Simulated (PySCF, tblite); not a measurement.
# C2H8OSi: deprotonation, part 3 of 3

tblite 0.8.0 and PySCF 2.14.0. Atoms count from 0. The steps go on from the part before.

## 17. Relaxing the molecule with GFN2-xTB

This step treats C₂H₇OSi−, `CO[SiH-]C`.

The job: settings as JSON, then the geometry in Å.

```
{"job": {"kind": "relax", "xc": "GFN2-xTB", "basis": "xTB"}, "charge": -1, "multiplicity": 1}
C      2.047700     0.591500    -0.352500
O      0.625100     0.671300    -0.331400
Si    -0.321900    -0.597500     0.205100
C     -2.106400     0.002300     0.040700
H      2.390800    -0.210200    -1.004200
H      2.412100     1.551800    -0.736600
H      2.470100     0.433400     0.643500
H     -0.084800    -1.792700    -0.643300
H     -2.332200     0.247600    -0.980800
H     -2.807700    -0.806700     0.388000
H     -2.279900     0.869600     0.684800
```

The log of the run:

```text
step      E/eV     max force
  0    -374.85303    2.807
  1    -375.08214    1.867
  2    -375.17413    1.083
  3    -375.23462    0.848
  4    -375.25785    0.478
  5    -375.26932    0.323
  6    -375.28177    0.280
  7    -375.28900    0.355
  8    -375.29705    0.379
  9    -375.30385    0.377
 10    -375.30967    0.307
 11    -375.31336    0.164
 12    -375.31550    0.149
 13    -375.31738    0.112
 14    -375.31896    0.116
 15    -375.32002    0.099
 16    -375.32077    0.088
 17    -375.32137    0.078
 18    -375.32180    0.068
 19    -375.32210    0.054
 20    -375.32236    0.066
 21    -375.32265    0.060
 22    -375.32297    0.061
 23    -375.32329    0.051
 24    -375.32360    0.054
 25    -375.32397    0.052
 26    -375.32446    0.072
 27    -375.32495    0.057
 28    -375.32525    0.054
 29    -375.32543    0.047
 30    -375.32560    0.055
 31    -375.32586    0.068
 32    -375.32623    0.062
 33    -375.32662    0.057
 34    -375.32692    0.042
 35    -375.32715    0.046
 36    -375.32737    0.046
 37    -375.32763    0.044
 38    -375.32787    0.038
 39    -375.32806    0.034
 40    -375.32824    0.044
 41    -375.32841    0.039
 42    -375.32855    0.024
 43    -375.32861    0.014
 44    -375.32863    0.010
 45    -375.32864    0.010
 46    -375.32865    0.009
```

Along the way: (not every step is listed)

```csv
step,energy from step 0 (eV),largest force (eV/Å)
0,0.0000,2.8071
1,-0.2291,1.8667
2,-0.3211,1.0835
3,-0.3816,0.8484
4,-0.4048,0.4784
5,-0.4163,0.3231
6,-0.4287,0.2795
7,-0.4360,0.3546
8,-0.4440,0.3791
11,-0.4603,0.1638
14,-0.4659,0.1158
17,-0.4683,0.0778
20,-0.4693,0.0664
23,-0.4703,0.0514
26,-0.4714,0.0716
29,-0.4724,0.0470
32,-0.4732,0.0621
35,-0.4741,0.0456
38,-0.4748,0.0378
41,-0.4754,0.0394
42,-0.4755,0.0243
43,-0.4756,0.0143
44,-0.4756,0.0104
45,-0.4756,0.0104
46,-0.4756,0.0088
```

Close pairs (by a distance rule), those that changed most:

```csv
bond,before (Å),after (Å),change (Å)
C0–O1,1.425,1.347,-0.078
O1–Si2,1.672,1.745,+0.073
Si2–H7,1.485,1.526,+0.041
C3–H9,1.126,1.094,-0.032
C3–H8,1.075,1.095,+0.021
Si2–C3,1.890,1.908,+0.018
C0–H4,1.089,1.106,+0.018
C0–H6,1.093,1.107,+0.013
```

The final coordinates are the input of the step that follows.

## 18. Vibrational analysis with GFN2-xTB

The job: settings as JSON, then the geometry in Å.

```
{"job": {"kind": "ir", "xc": "GFN2-xTB", "basis": "xTB"}, "charge": -1, "multiplicity": 1}
C      1.947076     0.578100    -0.366694
O      0.615816     0.774775    -0.310569
Si    -0.243764    -0.562041     0.409345
C     -2.035487    -0.017892     0.045017
H      2.218730    -0.301334    -0.980726
H      2.448640     1.458177    -0.800261
H      2.379848     0.391346     0.634457
H     -0.038629    -1.580500    -0.708618
H     -2.259000     0.245951    -0.994340
H     -2.684752    -0.853832     0.319917
H     -2.335578     0.827672     0.665995
```

The log of the run:

```text
mode    cm-1     km/mol
  1      97.6      4.48
  2     135.6      0.27
  3     153.6      0.66
  4     167.3      1.42
  5     300.9      2.72
  6     556.8    196.26
  7     646.2     61.97
  8     699.8     43.86
  9     747.8    134.33
 10     808.4    118.64
 11     832.8    115.62
 12    1155.0    172.53
 13    1178.6     12.89
 14    1190.3     49.62
 15    1384.0     12.64
 16    1449.1     21.38
 17    1509.8      3.97
 18    1542.3     12.86
 19    1543.6      6.60
 20    1565.9     10.98
 21    1618.0    980.22
 22    2740.9    177.48
 23    2788.6    139.40
 24    2852.1    226.35
 25    2885.1    206.43
 26    2942.5    186.12
 27    2970.2     94.31
ZPE 218.094  H(298)-E 238.098  G(298)-E 140.180 kJ/mol  S 328.42 J/(mol K)
```

The strongest bands and the atoms that carry them (share of the mass-weighted mode):

```csv
cm⁻¹,km/mol,atoms
557,196.3,"O1 54 %, Si2 33 %"
1155,172.5,"C0 43 %, O1 39 %, H5 13 %"
1618,980.2,H7 94 %
2741,177.5,"H6 51 %, H4 40 %"
2789,139.4,"H4 42 %, H6 34 %, H5 18 %"
2852,226.3,"H5 75 %, H4 12 %"
2885,206.4,H8 92 %
2942,186.1,"H9 75 %, H10 17 %"
```

## 19. Geometry optimisation at PBE0-D3(BJ)/def2-SVP

This step treats C2H7OSi−, `CO[SiH-]C`.

Settings changed since step 18:

```diff
@@ -1,2 +1,2 @@
-{"job": {"kind": "ir", "xc": "GFN2-xTB", "basis": "xTB"}, "charge": -1, "multiplicity": 1}
+{"job": {"xc": "PBE0", "basis": "def2-SVP", "d3": "d3bj", "grid": 1, "kind": "geom"}, "charge": -1, "multiplicity": 1}
 C      1.947076     0.578100    -0.366694
```

The log of the run:

```text
step   0  E = -444.63578103  max force = 0.029266
step   1  E = -444.64043523  max force = 0.011731
step   2  E = -444.64105086  max force = 0.001489
step   3  E = -444.64116982  max force = 0.000794
step   4  E = -444.64121908  max force = 0.000716
step   5  E = -444.64124856  max force = 0.000323
step   6  E = -444.64128480  max force = 0.000370
step   7  E = -444.64133897  max force = 0.000756
step   8  E = -444.64138854  max force = 0.000643
step   9  E = -444.64141945  max force = 0.000553
step  10  E = -444.64143138  max force = 0.000160
optimisation converged
```

It took 28 s on 1 thread of Arm Neoverse V1, shared host; peak memory 0.4 GiB.

The steps of the relaxation:

```csv
step,energy from step 0 (eV),largest force component (eV/Å)
0,0.0000,1.5049
1,-0.1266,0.6032
2,-0.1434,0.0766
3,-0.1466,0.0408
4,-0.1480,0.0368
5,-0.1488,0.0166
6,-0.1498,0.0190
7,-0.1512,0.0389
8,-0.1526,0.0331
9,-0.1534,0.0284
10,-0.1538,0.0082
```

Distances of close pairs at the start and the end, largest changes first:

```csv
bond,before (Å),after (Å),change (Å)
Si2–C3,1.908,1.957,+0.049
Si2–H7,1.526,1.573,+0.047
O1–Si2,1.745,1.782,+0.037
C0–O1,1.347,1.367,+0.020
C3–H10,1.091,1.105,+0.014
C3–H9,1.094,1.106,+0.013
C0–H5,1.102,1.115,+0.013
C0–H4,1.106,1.119,+0.013
```

The next job starts from the end point, and lists it.

```csv
at the end point,value
point group (found at 0.08 Å tolerance),C1
"rotational constants (GHz, main isotopes)","14.649, 3.202, 2.809"
```

## 20. Single point (C₂H₇OSi−, CO[SiH-]C): M06-2X/ma-def2-TZVP

Geometry: PBE0-D3(BJ)/def2-SVP.

The job: settings as JSON, then the geometry in Å.

```
{"job": {"kind": "sp", "xc": "M06-2X", "basis": "ma-def2-TZVP", "grid": 3}, "charge": -1, "multiplicity": 1}
C      1.959643     0.702175    -0.397910
O      0.624377     0.470237    -0.575557
Si    -0.204503    -0.761412     0.410228
C     -2.009342    -0.075883     0.090686
H      2.616029     0.087216    -1.063628
H      2.218161     1.763520    -0.618924
H      2.308813     0.493500     0.642004
H     -0.333630    -1.895426    -0.672087
H     -2.163721     0.232324    -0.959873
H     -2.753859    -0.859163     0.328314
H     -2.235876     0.795577     0.731944
```

The log of the run:

```text
coarse grid: 39256 points
cycle   1  E = -445.0224395238  dE =  1.190e-01  |g| = 6.981e-01  |ddm| = 2.239e+00
cycle   2  E = -444.9356026473  dE =  8.684e-02  |g| = 1.009e+00  |ddm| = 2.260e+00
cycle   3  E = -445.1359368000  dE = -2.003e-01  |g| = 7.431e-02  |ddm| = 1.392e+00
cycle   4  E = -445.1367746087  dE = -8.378e-04  |g| = 4.279e-02  |ddm| = 1.876e-01
cycle   5  E = -445.1372443735  dE = -4.698e-04  |g| = 5.820e-03  |ddm| = 5.287e-02
cycle   6  E = -445.1372559566  dE = -1.158e-05  |g| = 2.114e-03  |ddm| = 1.446e-02
cycle   7  E = -445.1372575593  dE = -1.603e-06  |g| = 4.595e-04  |ddm| = 5.949e-03
final grid: 130160 points
cycle   8  E = -445.1377299962  dE = -7.201e-06  |g| = 1.371e-03  |ddm| = 1.747e-02
cycle   9  E = -445.1377301463  dE = -1.501e-07  |g| = 1.265e-03  |ddm| = 2.989e-03
cycle  10  E = -445.1377305389  dE = -3.926e-07  |g| = 1.288e-04  |ddm| = 1.045e-03
cycle  11  E = -445.1377305447  dE = -5.825e-09  |g| = 8.105e-05  |ddm| = 4.107e-04
converged SCF energy = -445.1377305447
```

It took 12 s on 1 thread of Arm Neoverse V1, shared host; peak memory 0.63 GiB.

## 21. Single point (C₂H₇OSi−, CO[SiH-]C): M06-2X/ma-def2-TZVP in diethylether

Geometry: PBE0-D3(BJ)/def2-SVP.

Settings changed since step 20:

```diff
@@ -1,2 +1,2 @@
-{"job": {"kind": "sp", "xc": "M06-2X", "basis": "ma-def2-TZVP", "grid": 3}, "charge": -1, "multiplicity": 1}
+{"job": {"kind": "sp", "xc": "M06-2X", "basis": "ma-def2-TZVP", "grid": 3, "solvent": "diethylether"}, "charge": -1, "multiplicity": 1}
 C      1.959643     0.702175    -0.397910
```

The log of the run:

```text
final grid: 130160 points
cycle   1  E = -445.2035962119  dE = -1.660e-03  |g| = 2.404e-02  |ddm| = 5.014e-01
cycle   2  E = -445.2036744652  dE = -7.825e-05  |g| = 2.547e-02  |ddm| = 1.099e-01
cycle   3  E = -445.2038071931  dE = -1.327e-04  |g| = 4.321e-03  |ddm| = 2.720e-02
cycle   4  E = -445.2038118686  dE = -4.676e-06  |g| = 1.523e-03  |ddm| = 1.474e-02
cycle   5  E = -445.2038127532  dE = -8.846e-07  |g| = 3.746e-04  |ddm| = 8.942e-03
cycle   6  E = -445.2038128042  dE = -5.106e-08  |g| = 1.492e-04  |ddm| = 1.219e-03
cycle   7  E = -445.2038128127  dE = -8.436e-09  |g| = 3.093e-05  |ddm| = 3.961e-04
converged SCF energy = -445.2038128127
```

Run time: 13 s. Hardware: 1 thread of Arm Neoverse V1, shared host; peak memory 0.65 GiB.

## 22. Deprotonation: M06-2X/ma-def2-TZVP

This step combines the energies above: geometries from PBE0-D3(BJ)/def2-SVP, zero-point and thermal terms from PBE0-D3(BJ)/def2-SVP.

The job: settings as JSON, then the geometry in Å.

```
{"job": {"kind": "ac", "geom": {"xc": "PBE0", "basis": "def2-SVP", "d3": "d3bj", "grid": 1}, "hess": 1, "level": {"xc": "M06-2X", "basis": "ma-def2-TZVP", "grid": 3, "solvents": ["diethylether"]}}, "charge": 0, "multiplicity": 1}
C      2.031489     0.597580    -0.347193
O      0.635860     0.662643    -0.308363
Si    -0.339349    -0.589884     0.201950
C     -2.103938    -0.012336     0.061350
H      2.394061    -0.206314    -1.015546
H      2.423078     1.553554    -0.727776
H      2.469704     0.427580     0.654517
H     -0.000093    -0.954613     1.616967
H     -0.096288    -1.801684    -0.648312
H     -2.341197     0.254391    -0.979551
H     -2.798374    -0.804051     0.382682
H     -2.272994     0.873602     0.691692
```

Output (the driver's rows laid out field by field):

```text
deprotonation site by site, M06-2X/ma-def2-TZVP // PBE0-D3(BJ)/def2-SVP

row 1
  formula                 C2H7OSi
  charge                  -1
  multiplicity            1
  smiles                  [CH2-][SiH2]OC
  kept                    yes
  pieces                  1
  point_group             Cs
  atom                    3
  element                 C
  electronic              1643.01
  enthalpy                1608.48
  free_energy             1578.28
  solution                diethylether 1404.89
  share_gas               0.004436
  share_solution          diethylether 0.05779

row 2
  formula                 C2H7OSi
  charge                  -1
  multiplicity            1
  smiles                  [CH2-]O[SiH2]C
  kept                    yes
  pieces                  1
  point_group             Cs
  atom                    0
  element                 C
  electronic              1742.29
  enthalpy                1704.57
  free_energy             1673.88
  solution                diethylether 1485.42
  share_gas               7.918e-20
  share_solution          diethylether 4.504e-16

row 3
  formula                 C2H7OSi
  charge                  -1
  multiplicity            1
  smiles                  CO[SiH-]C
  kept                    yes
  pieces                  1
  point_group             C1
  atom                    2
  element                 Si
  electronic              1623.15
  enthalpy                1597.37
  free_energy             1564.86
  solution                diethylether 1397.97
  share_gas               0.9956
  share_solution          diethylether 0.9422
```

Run time: 10 min. Hardware: 1 thread of Arm Neoverse V1, shared host; peak memory 0.65 GiB.

Energy needed to remove a proton (kJ/mol, gas phase, 298 K for the thermal columns):

```csv
site,product,electronic,enthalpy,free energy
C3,[CH2-][SiH2]OC,1643.0,1608.5,1578.3
C0,[CH2-]O[SiH2]C,1742.3,1704.6,1673.9
Si2,CO[SiH-]C,1623.2,1597.4,1564.9
```

Free energies in a continuum (kJ/mol, same sign; the bare proton is left unsolvated, so these are no solution acidities or basicities): diethylether: C3 1404.9, C0 1485.4, Si2 1398.0.

## 23. Results

What follows sums up all 3 parts.

```
                                      quantity                  value
     strongest single infrared mode (GFN2-xTB)  2177 cm⁻¹, 472 km/mol
                  zero-point energy (GFN2-xTB)          58.9 kcal/mol
                                   point group                     Cs
          rotational constants (main isotopes)  17.03, 3.06, 2.77 GHz
 ΔH of deprotonation, C3 (M06-2X/ma-def2-TZVP)          1608.5 kJ/mol
 ΔH of deprotonation, C0 (M06-2X/ma-def2-TZVP)          1704.6 kJ/mol
ΔH of deprotonation, Si2 (M06-2X/ma-def2-TZVP)          1597.4 kJ/mol
```

No mode is imaginary among the 30: a minimum at this level. The strongest single mode, at 2177 cm⁻¹, moves mainly H8 and H7. Unscaled tight-binding wavenumbers are off by several per cent, some by more. Its intensities can rank the bands wrongly. Relaxing lowered the energy by 0.102 eV in 4 steps; the close pair that moved most is O1–Si2, from 1.624 to 1.667 Å (PBE0/def2-SVP). At M06-2X/ma-def2-TZVP the ΔH of deprotonation runs from 1597.4 kJ/mol (Si2) to 1704.6 kJ/mol (C0).
